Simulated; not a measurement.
This script makes vertical energies of changing the electron count of CH6BOSb, SMILES C[B](O)[SbH2] with the Python package of the program (0.2.0).

Script `ch6bosb.py`:
```python
"""Vertical ionisation energy and electron affinity of CH6BOSb."""

from dataclasses import dataclass

import dft as az


@dataclass(frozen=True)
class Options:
    basis: str = "def2-SVPD"
    xc: str = "pbe0"


settings = Options()


def energy(molecule, charge=0, unpaired=0):
    calc = (
        molecule.calculation()
        .basis(gaussian=settings.basis)
        .functional(settings.xc)
    )
    if charge:
        calc = calc.charge(charge)
    if unpaired:
        calc = calc.spin("collinear", total=unpaired)
    return calc.run(threads=1).report["free_energy_ev"]


def main() -> None:
    geometry_ang = [
        ("C", [-0.8372, -0.06, -0.8305]),
        ("B", [0.3483, -0.5374, 0.0033]),
        ("O", [0.7367, -1.9297, -0.0965]),
        ("Sb", [1.541, 0.8908, 1.3229]),
        ("H", [-1.3103, -0.8552, -1.4563]),
        ("H", [-1.6619, 0.3961, -0.1567]),
        ("H", [-0.5252, 0.7951, -1.5214]),
        ("H", [0.298, -2.3721, 0.6256]),
        ("H", [-0.0321, 1.5256, 2.0359]),
        ("H", [1.5257, 2.0957, 0.0766]),
    ]
    molecule = az.Crystal.molecule()
    for symbol, xyz in geometry_ang:
        molecule = molecule.atom(symbol, xyz)

    # delta-SCF style differences, no relaxation
    parent = energy(molecule, 0, 0)
    cation = energy(molecule, 1, 1)
    print(f"E(N)   = {parent:.5f} eV")
    print(f"E(N-1) = {cation:.5f} eV  (1 unpaired)")
    print(f"vertical ionisation energy {cation - parent:.3f} eV")
    anion = energy(molecule, -1, 1)
    print(f"E(N+1) = {anion:.5f} eV  (1 unpaired)")
    print(f"vertical electron affinity {parent - anion:.3f} eV" + ("" if anion < parent else " (unbound in this basis)"))
    print(f"fundamental gap IP - EA = {cation + anion - 2 * parent:.3f} eV")


if __name__ == "__main__":
    main()
```

What does it cost to change the electron count at this fixed geometry?

At this unrelaxed geometry removing an electron costs 8.66 eV and an added one is unbound in this basis (by 0.07 eV).

What the script printed:

Running `python ch6bosb.py` prints:
```text
E(N)   = -10388.92210 eV
E(N-1) = -10380.26121 eV  (1 unpaired)
vertical ionisation energy 8.661 eV
E(N+1) = -10388.85419 eV  (1 unpaired)
vertical electron affinity -0.068 eV (unbound in this basis)
fundamental gap IP - EA = 8.729 eV
```

Caveats:
- Total energies depend on the basis set; only differences at equal settings carry meaning.
- The geometry is a force-field or estimated start, not a minimum of this method, and the basis set is short of its limit. All parts are taken at fixed geometry, without zero-point energy. At an unrelaxed start these energies can be a whole eV from those at the minimum, and a small affinity can change sign.
- def2 sets replace the cores of elements past krypton by effective core potentials.
- A negative electron affinity means that the anion is unbound here; its size hangs on the basis and tends to about zero as the basis grows, and so does its part in any gap built on it.
- Finished in 37 s on 1 thread of Arm Neoverse V1, with other jobs on the host, peak memory 0.47 GiB.
